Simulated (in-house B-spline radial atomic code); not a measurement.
# Hs³⁺: ionisation energy by several methods

How far do functionals differ on the ionisation energy of Hs³⁺? Each run solves Hs³⁺ and then the next ion ([Rn] 5f14 6d4).

The numbers are computed with in-house B-spline radial atomic code version 1 (non-relativistic, several functionals, spin-polarised, exact exchange averaged over the configuration; spherical all-electron atom at the radial basis limit), except any that are marked as measured or tabulated.

### Step 1. The atom as given

| Item | Value |
| --- | --- |
| element | hassium (Z = 108) |
| charge | +3 |
| electrons | 105 |
| configuration | [Rn] 5f14 6d4 7s1 |
| nucleus | point |

Outer shells as boxes (Hund's rule):

[Rn] 5f14 6d4 7s1
```
[Rn] core
5f [↑↓][↑↓][↑↓][↑↓][↑↓][↑↓][↑↓]
6d [↑ ][↑ ][↑ ][↑ ][  ]
7s [↑ ]
```

Where spins are not typed, each open shell is filled with up spins first.

### Step 2. B97-1, a global hybrid

Settings, as recorded:

```ini
Z = 108
electrons = 105.0
configuration = [Rn] 5f14 6d4 7s1
hamiltonian = nr
method = b97_1
spin_polarised = True
exact_exchange = averaged over the configuration
```

Started as:

```sh
$ python run_scf.py task.json out
```

One command runs all members of the session, one after another, from task.json.

The program writes no log. Results of the run, from its result record (rounded, main fields):

```text
status: converged
scf [iteration, energy, orbital gradient]:
  - [1, -37546.2597044, 1.5]
  - [2, -37547.7813289, 0.629]
  - [3, -37557.5253269, 0.0449]
  - [4, -37557.5604392, 0.0149]
  - [5, -37557.5654231, 0.00455]
  - [6, -37557.5658298, 0.000873]
  - [7, -37557.5658359, 0.000122]
  - [8, -37557.5658361, 8.21e-05]
  - [9, -37557.5658362, 2.47e-06]
  - [10, -37557.5658362, 2.31e-07]
energy [hartree]: {"total": -37557.5658362, "kinetic": 37550.7250664, "nuclear": -88950.9813487, "coulomb": 14408.6235907, "exact_exchange": -117.653247339, "xc": -448.279897249}
orbitals [hartree, bohr; first row names the columns]:
  - ["name", "occ", "eps", "<r>", "<r^2>", "<1/r>", "r_max", "density_at_nucleus", "spin_orbit_zeta"]
  - ["1s up", 1.0, -5157.6678, 0.013986, 0.00026124, 107.43, 0.0092922, 396860.0, "-"]
  - ["1s down", 1.0, -5157.6671, 0.013986, 0.00026124, 107.43, 0.0092922, 396860.0, "-"]
  - ["2s up", 1.0, -926.84814, 0.058188, 0.0039633, 25.654, 0.050052, 45206.0, "-"]
  - ["2s down", 1.0, -926.84018, 0.058188, 0.0039634, 25.654, 0.050052, 45207.0, "-"]
  - ["2p up", 3.0, -901.35761, 0.048985, 0.0028987, 25.702, 0.038666, "-", 130.72]
  - ["2p down", 3.0, -901.35081, 0.048985, 0.0028987, 25.702, 0.038666, "-", 130.72]
  - ["3s up", 1.0, -247.9444, 0.1431, 0.023305, 10.249, 0.13394, 10780.0, "-"]
  - ["3s down", 1.0, -247.94053, 0.1431, 0.023304, 10.249, 0.13394, 10781.0, "-"]
  - ["3p up", 3.0, -235.03114, 0.1352, 0.021101, 10.222, 0.12509, "-", 30.555]
  - ["3p down", 3.0, -235.02781, 0.1352, 0.021101, 10.222, 0.12509, "-", 30.555]
  - ["3d up", 5.0, -210.97562, 0.11641, 0.015734, 10.191, 0.096832, "-", 5.2484]
  - ["3d down", 5.0, -210.97044, 0.11641, 0.015734, 10.191, 0.096834, "-", 5.2482]
  - ["4s up", 1.0, -69.438894, 0.29687, 0.098999, 4.7946, 0.28613, 3096.4, "-"]
  - ["4s down", 1.0, -69.433159, 0.29687, 0.098993, 4.7946, 0.28613, 3096.4, "-"]
  - ["4p up", 3.0, -63.129031, 0.29406, 0.097804, 4.7274, 0.28168, "-", 8.5266]
  - ["4p down", 3.0, -63.123219, 0.29405, 0.097796, 4.7275, 0.28168, "-", 8.5266]
  - ["4d up", 5.0, -51.303182, 0.28559, 0.093408, 4.6001, 0.2676, "-", 1.3665]
  - ["4d down", 5.0, -51.295569, 0.28559, 0.093407, 4.6, 0.26761, "-", 1.3664]
  - ["5s up", 1.0, -17.293046, 0.5866, 0.3839, 2.3378, 0.56422, 883.93, "-"]
  - ["5s down", 1.0, -17.281179, 0.58668, 0.38396, 2.337, 0.56431, 883.11, "-"]
  - ["5p up", 3.0, -14.575978, 0.60259, 0.40681, 2.253, 0.5743, "-", 2.3159]
  - ["5p down", 3.0, -14.564475, 0.60261, 0.40676, 2.2525, 0.5744, "-", 2.314]
  - ["4f up", 7.0, -34.661928, 0.26449, 0.080497, 4.4143, 0.22019, "-", 0.31881]
  - ["4f down", 7.0, -34.656353, 0.26448, 0.080489, 4.4144, 0.22018, "-", 0.31883]
  - ["5d up", 5.0, -9.6704141, 0.64231, 0.46688, 2.0693, 0.59648, "-", 0.32575]
  - ["5d down", 5.0, -9.6568231, 0.64206, 0.46633, 2.0694, 0.59665, "-", 0.32563]
  - ["6s up", 1.0, -3.6471018, 1.2636, 1.7748, 1.0247, 1.1673, 178.03, "-"]
  - ["6s down", 1.0, -3.5381427, 1.2556, 1.7542, 1.0341, 1.1609, 182.69, "-"]
  - ["6p up", 3.0, -2.7814654, 1.3769, 2.1163, 0.93325, 1.2495, "-", 0.40687]
  - ["6p down", 3.0, -2.6532844, 1.3687, 2.0941, 0.9421, 1.2406, "-", 0.41875]
  - ["5f up", 7.0, -3.5013918, 0.76248, 0.67791, 1.6977, 0.64943, "-", 0.052572]
  - ["5f down", 7.0, -3.4812346, 0.75808, 0.66867, 1.7049, 0.64911, "-", 0.053008]
  - ["6d up", 4.0, -1.4489768, 1.7389, 3.4184, 0.72832, 1.5037, "-", 0.038181]
  - ["7s up", 1.0, -1.0202591, 2.8402, 8.9503, 0.44255, 2.621, 32.796, "-"]
sum_r [bohr^k]: {"-1": 823.6202, "1": 54.0232, "2": 59.28714}
density_at_nucleus [bohr^-3]: 914051.5
spin_density_at_nucleus [bohr^-3]: 28.65801
mass_velocity [hartree]: -11858.59
darwin [hartree]: 8257.432
ionisation_energy [hartree]: 1.12272614
```

It took 0.52 s on 1 thread, shared host.

The run also solves the next ion with the same method; the record keeps the difference, ionisation_energy.

### Step 3. ωB97X, a range-separated hybrid

Settings: those of step 2 with these lines changed.

```diff
@@ -4,3 +4,3 @@
 hamiltonian = nr
-method = b97_1
+method = wb97x
 spin_polarised = True
```

From the record:

```text
status: converged
iterations: 11
energy [hartree]: {"total": -37558.6611613, "kinetic": 37552.5046101, "nuclear": -88953.4953134, "coulomb": 14409.2828477, "exact_exchange": -102.997237482, "xc": -463.956068148}
orbitals [hartree, bohr; first row names the columns]:
  - ["name", "occ", "eps", "<r>"]
  - ["1s up", 1.0, -5156.5563, 0.013986]
  - ["1s down", 1.0, -5156.5557, 0.013986]
  - ["2s up", 1.0, -926.33393, 0.058187]
  - ["2s down", 1.0, -926.32618, 0.058187]
  - ["2p up", 3.0, -900.89069, 0.048983]
  - ["2p down", 3.0, -900.88425, 0.048983]
  - ["3s up", 1.0, -247.73279, 0.1431]
  - ["3s down", 1.0, -247.72934, 0.1431]
  - ["3p up", 3.0, -234.8453, 0.13519]
  - ["3p down", 3.0, -234.8423, 0.13519]
  - ["3d up", 5.0, -210.82611, 0.11641]
  - ["3d down", 5.0, -210.82122, 0.11641]
  - ["4s up", 1.0, -69.388602, 0.29683]
  - ["4s down", 1.0, -69.383697, 0.29682]
  - ["4p up", 3.0, -63.09434, 0.29401]
  - ["4p down", 3.0, -63.089234, 0.294]
  - ["4d up", 5.0, -51.293982, 0.28556]
  - ["4d down", 5.0, -51.287171, 0.28555]
  - ["5s up", 1.0, -17.348514, 0.58663]
  - ["5s down", 1.0, -17.338207, 0.58678]
  - ["5p up", 3.0, -14.641342, 0.60256]
  - ["5p down", 3.0, -14.63167, 0.60264]
  - ["4f up", 7.0, -34.689981, 0.26447]
  - ["4f down", 7.0, -34.684699, 0.26446]
  - ["5d up", 5.0, -9.7529079, 0.64219]
  - ["5d down", 5.0, -9.7421147, 0.642]
  - ["6s up", 1.0, -3.7494033, 1.2648]
  - ["6s down", 1.0, -3.6412083, 1.2586]
  - ["6p up", 3.0, -2.8880447, 1.3798]
  - ["6p down", 3.0, -2.7519129, 1.3699]
  - ["5f up", 7.0, -3.6043682, 0.76216]
  - ["5f down", 7.0, -3.5859516, 0.7574]
  - ["6d up", 4.0, -1.5479069, 1.7345]
  - ["7s up", 1.0, -1.0950257, 2.8448]
sum_r [bohr^k]: {"-1": 823.6435, "1": 54.01792, "2": 59.27851}
ionisation_energy [hartree]: 1.10622491
```

Run time: 3.7 s. Hardware: 1 thread, shared host.

### Step 4. LC-ωPBE, a range-separated hybrid

Settings: those of step 3 with these lines changed.

```diff
@@ -4,3 +4,3 @@
 hamiltonian = nr
-method = wb97x
+method = lc_wpbe
 spin_polarised = True
```

From the record:

```text
status: converged
iterations: 11
energy [hartree]: {"total": -37556.2894432, "kinetic": 37549.7822383, "nuclear": -88949.1440825, "coulomb": 14407.5971962, "exact_exchange": -22.9930006013, "xc": -541.531794612}
orbitals [hartree, bohr; first row names the columns]:
  - ["name", "occ", "eps", "<r>"]
  - ["1s up", 1.0, -5151.8225, 0.013986]
  - ["1s down", 1.0, -5151.8223, 0.013986]
  - ["2s up", 1.0, -924.29252, 0.05819]
  - ["2s down", 1.0, -924.28582, 0.05819]
  - ["2p up", 3.0, -899.02523, 0.048979]
  - ["2p down", 3.0, -899.02008, 0.048979]
  - ["3s up", 1.0, -246.72167, 0.14312]
  - ["3s down", 1.0, -246.7193, 0.14311]
  - ["3p up", 3.0, -233.92323, 0.13519]
  - ["3p down", 3.0, -233.92104, 0.13519]
  - ["3d up", 5.0, -210.02466, 0.11639]
  - ["3d down", 5.0, -210.02076, 0.11639]
  - ["4s up", 1.0, -68.897402, 0.29693]
  - ["4s down", 1.0, -68.893801, 0.29692]
  - ["4p up", 3.0, -62.654749, 0.29409]
  - ["4p down", 3.0, -62.650757, 0.29408]
  - ["4d up", 5.0, -50.93541, 0.28564]
  - ["4d down", 5.0, -50.930414, 0.28563]
  - ["5s up", 1.0, -17.151298, 0.58676]
  - ["5s down", 1.0, -17.142724, 0.58682]
  - ["5p up", 3.0, -14.477436, 0.60262]
  - ["5p down", 3.0, -14.469009, 0.6026]
  - ["4f up", 7.0, -34.445656, 0.26458]
  - ["4f down", 7.0, -34.440912, 0.26457]
  - ["5d up", 5.0, -9.649186, 0.64226]
  - ["5d down", 5.0, -9.6400531, 0.64196]
  - ["6s up", 1.0, -3.7375931, 1.2657]
  - ["6s down", 1.0, -3.6477169, 1.2569]
  - ["6p up", 3.0, -2.8918425, 1.3833]
  - ["6p down", 3.0, -2.7650926, 1.3648]
  - ["5f up", 7.0, -3.5874645, 0.7627]
  - ["5f down", 7.0, -3.5681884, 0.75803]
  - ["6d up", 4.0, -1.5683018, 1.7386]
  - ["7s up", 1.0, -1.1170674, 2.8271]
sum_r [bohr^k]: {"-1": 823.6032, "1": 54.02186, "2": 59.24792}
ionisation_energy [hartree]: 1.12423505
```

Run time: 4.1 s. Hardware: 1 thread, shared host.

### Step 5. B3LYP, a global hybrid

Settings: those of step 4 with these lines changed.

```diff
@@ -4,3 +4,3 @@
 hamiltonian = nr
-method = lc_wpbe
+method = b3lyp
 spin_polarised = True
```

From the record:

```text
status: converged
iterations: 10
energy [hartree]: {"total": -37558.137891, "kinetic": 37551.8618523, "nuclear": -88951.3748476, "coulomb": 14407.881275, "exact_exchange": -112.051818026, "xc": -454.454352673}
orbitals [hartree, bohr; first row names the columns]:
  - ["name", "occ", "eps", "<r>"]
  - ["1s up", 1.0, -5157.6169, 0.013986]
  - ["1s down", 1.0, -5157.6163, 0.013986]
  - ["2s up", 1.0, -926.73138, 0.058187]
  - ["2s down", 1.0, -926.72343, 0.058187]
  - ["2p up", 3.0, -901.30325, 0.048982]
  - ["2p down", 3.0, -901.29648, 0.048981]
  - ["3s up", 1.0, -247.86696, 0.14309]
  - ["3s down", 1.0, -247.86336, 0.14309]
  - ["3p up", 3.0, -234.97315, 0.13519]
  - ["3p down", 3.0, -234.97005, 0.13519]
  - ["3d up", 5.0, -210.91637, 0.11641]
  - ["3d down", 5.0, -210.91136, 0.11641]
  - ["4s up", 1.0, -69.404509, 0.29682]
  - ["4s down", 1.0, -69.399187, 0.29681]
  - ["4p up", 3.0, -63.100236, 0.294]
  - ["4p down", 3.0, -63.094769, 0.29399]
  - ["4d up", 5.0, -51.272935, 0.28556]
  - ["4d down", 5.0, -51.265619, 0.28556]
  - ["5s up", 1.0, -17.288449, 0.58662]
  - ["5s down", 1.0, -17.275162, 0.58669]
  - ["5p up", 3.0, -14.573377, 0.60257]
  - ["5p down", 3.0, -14.560395, 0.60257]
  - ["4f up", 7.0, -34.632441, 0.26449]
  - ["4f down", 7.0, -34.627002, 0.26448]
  - ["5d up", 5.0, -9.6678921, 0.64225]
  - ["5d down", 5.0, -9.6528311, 0.64199]
  - ["6s up", 1.0, -3.6379363, 1.2634]
  - ["6s down", 1.0, -3.5363698, 1.2561]
  - ["6p up", 3.0, -2.773716, 1.3773]
  - ["6p down", 3.0, -2.6545281, 1.3687]
  - ["5f up", 7.0, -3.5003682, 0.76212]
  - ["5f down", 7.0, -3.4791965, 0.75811]
  - ["6d up", 4.0, -1.445599, 1.7467]
  - ["7s up", 1.0, -1.0329297, 2.8385]
sum_r [bohr^k]: {"-1": 823.6238, "1": 54.04997, "2": 59.39051}
ionisation_energy [hartree]: 1.14093379
```

It took 0.53 s on 1 thread, shared host.

### Step 6. TPSSh, a global hybrid

Settings: those of step 5 with these lines changed.

```diff
@@ -4,3 +4,3 @@
 hamiltonian = nr
-method = b3lyp
+method = tpssh
 spin_polarised = True
```

From the record:

```text
status: converged
iterations: 8
energy [hartree]: {"total": -37556.4929548, "kinetic": 37550.2035863, "nuclear": -88948.7218025, "coulomb": 14406.8959323, "exact_exchange": -56.0248970678, "xc": -508.845773813}
orbitals [hartree, bohr; first row names the columns]:
  - ["name", "occ", "eps", "<r>"]
  - ["1s up", 1.0, -5156.6363, 0.013984]
  - ["1s down", 1.0, -5156.636, 0.013984]
  - ["2s up", 1.0, -925.647, 0.058181]
  - ["2s down", 1.0, -925.63982, 0.05818]
  - ["2p up", 3.0, -900.12057, 0.048982]
  - ["2p down", 3.0, -900.1149, 0.048982]
  - ["3s up", 1.0, -247.28367, 0.14308]
  - ["3s down", 1.0, -247.28119, 0.14308]
  - ["3p up", 3.0, -234.379, 0.13519]
  - ["3p down", 3.0, -234.37672, 0.13519]
  - ["3d up", 5.0, -210.36514, 0.11641]
  - ["3d down", 5.0, -210.36066, 0.11641]
  - ["4s up", 1.0, -69.134012, 0.29669]
  - ["4s down", 1.0, -69.130572, 0.29668]
  - ["4p up", 3.0, -62.829319, 0.29393]
  - ["4p down", 3.0, -62.825346, 0.29392]
  - ["4d up", 5.0, -51.024224, 0.28556]
  - ["4d down", 5.0, -51.018345, 0.28556]
  - ["5s up", 1.0, -17.158739, 0.58677]
  - ["5s down", 1.0, -17.148659, 0.58692]
  - ["5p up", 3.0, -14.451461, 0.60269]
  - ["5p down", 3.0, -14.441787, 0.60279]
  - ["4f up", 7.0, -34.436759, 0.26454]
  - ["4f down", 7.0, -34.431614, 0.26453]
  - ["5d up", 5.0, -9.5679955, 0.64218]
  - ["5d down", 5.0, -9.5568733, 0.64198]
  - ["6s up", 1.0, -3.5892555, 1.266]
  - ["6s down", 1.0, -3.4886784, 1.2552]
  - ["6p up", 3.0, -2.7392645, 1.379]
  - ["6p down", 3.0, -2.6207867, 1.3665]
  - ["5f up", 7.0, -3.4433636, 0.76248]
  - ["5f down", 7.0, -3.4229243, 0.75823]
  - ["6d up", 4.0, -1.4279623, 1.744]
  - ["7s up", 1.0, -1.0143027, 2.8333]
sum_r [bohr^k]: {"-1": 823.5993, "1": 54.03862, "2": 59.32332}
ionisation_energy [hartree]: 1.13053224
```

Run time: 0.65 s. Hardware: 1 thread, shared host.

Meta-GGA runs start from a PBE run whose iterations are not counted.

### Step 7. HSE06, a range-separated hybrid

Settings: those of step 6 with these lines changed.

```diff
@@ -4,3 +4,3 @@
 hamiltonian = nr
-method = tpssh
+method = hse06
 spin_polarised = True
```

From the record:

```text
status: converged
iterations: 10
energy [hartree]: {"total": -37556.8967695, "kinetic": 37550.5991154, "nuclear": -88950.2447327, "coulomb": 14408.0289258, "exact_exchange": -138.460871839, "xc": -426.81920611}
orbitals [hartree, bohr; first row names the columns]:
  - ["name", "occ", "eps", "<r>"]
  - ["1s up", 1.0, -5159.0302, 0.013986]
  - ["1s down", 1.0, -5159.0297, 0.013986]
  - ["2s up", 1.0, -927.33374, 0.058185]
  - ["2s down", 1.0, -927.32538, 0.058185]
  - ["2p up", 3.0, -901.7681, 0.048986]
  - ["2p down", 3.0, -901.76101, 0.048985]
  - ["3s up", 1.0, -248.18647, 0.14308]
  - ["3s down", 1.0, -248.18288, 0.14308]
  - ["3p up", 3.0, -235.24255, 0.13519]
  - ["3p down", 3.0, -235.23954, 0.13519]
  - ["3d up", 5.0, -211.14275, 0.11642]
  - ["3d down", 5.0, -211.13758, 0.11642]
  - ["4s up", 1.0, -69.583871, 0.29667]
  - ["4s down", 1.0, -69.578594, 0.29666]
  - ["4p up", 3.0, -63.254055, 0.29388]
  - ["4p down", 3.0, -63.24863, 0.29387]
  - ["4d up", 5.0, -51.395061, 0.28547]
  - ["4d down", 5.0, -51.387418, 0.28547]
  - ["5s up", 1.0, -17.378739, 0.58661]
  - ["5s down", 1.0, -17.365316, 0.58672]
  - ["5p up", 3.0, -14.649346, 0.6026]
  - ["5p down", 3.0, -14.636426, 0.60263]
  - ["4f up", 7.0, -34.715536, 0.26443]
  - ["4f down", 7.0, -34.710142, 0.26442]
  - ["5d up", 5.0, -9.7203665, 0.64229]
  - ["5d down", 5.0, -9.7052317, 0.64205]
  - ["6s up", 1.0, -3.6573942, 1.2653]
  - ["6s down", 1.0, -3.5394814, 1.2559]
  - ["6p up", 3.0, -2.7873085, 1.3791]
  - ["6p down", 3.0, -2.6470454, 1.3672]
  - ["5f up", 7.0, -3.5180262, 0.762]
  - ["5f down", 7.0, -3.496562, 0.75735]
  - ["6d up", 4.0, -1.44982, 1.7439]
  - ["7s up", 1.0, -1.0237361, 2.8437]
sum_r [bohr^k]: {"-1": 823.6134, "1": 54.0387, "2": 59.35667}
ionisation_energy [hartree]: 1.13732158
```

Wall time 2.4 s (1 thread, shared host).

### Step 8. The ladder

| method | rung | total energy (hartree) | ΔSCF (eV) | −ε highest (eV) | ΔSCF less tabulated (eV) |
| --- | --- | --- | --- | --- | --- |
| B97-1 | global hybrid | -37557.5658 | 30.551 | 27.763 (7s up) | -7.149 |
| B3LYP | global hybrid | -37558.1379 | 31.046 | 28.107 (7s up) | -6.654 |
| TPSSh | global hybrid | -37556.4930 | 30.763 | 27.601 (7s up) | -6.937 |
| ωB97X | range-separated hybrid | -37558.6612 | 30.102 | 29.797 (7s up) | -7.598 |
| LC-ωPBE | range-separated hybrid | -37556.2894 | 30.592 | 30.397 (7s up) | -7.108 |
| HSE06 | range-separated hybrid | -37556.8968 | 30.948 | 27.857 (7s up) | -6.752 |

**Reading.** The tabulated ionisation energy is 37.7 ± 0.5 eV (semi-empirical; NIST Atomic Spectra Database). B3LYP comes nearest (-6.654 eV) and ωB97X is farthest (-7.598 eV, 20 %). All methods miss on the same side by much the same amount, which points to something that they share. These runs lack relativity altogether, which can outweigh the gaps between the methods, so the nearest may be so by luck. These runs leave out relativity, which matters at this nuclear charge. Open shells are averaged (over orientations, and over spins where the run is restricted), while tables refer to the lowest levels.

What each method cost (CPU seconds, one thread, shared host; runs marked * also made radial tables):

| method | CPU time | miss (eV) |
| --- | --- | --- |
| B97-1 | 0.52 s | -7.149 |
| B3LYP | 0.53 s | -6.654 |
| TPSSh | 0.65 s | -6.937 |
| HSE06 | 2.4 s | -6.752 |
| ωB97X | 3.7 s | -7.598 |
| LC-ωPBE | 4.1 s | -7.108 |
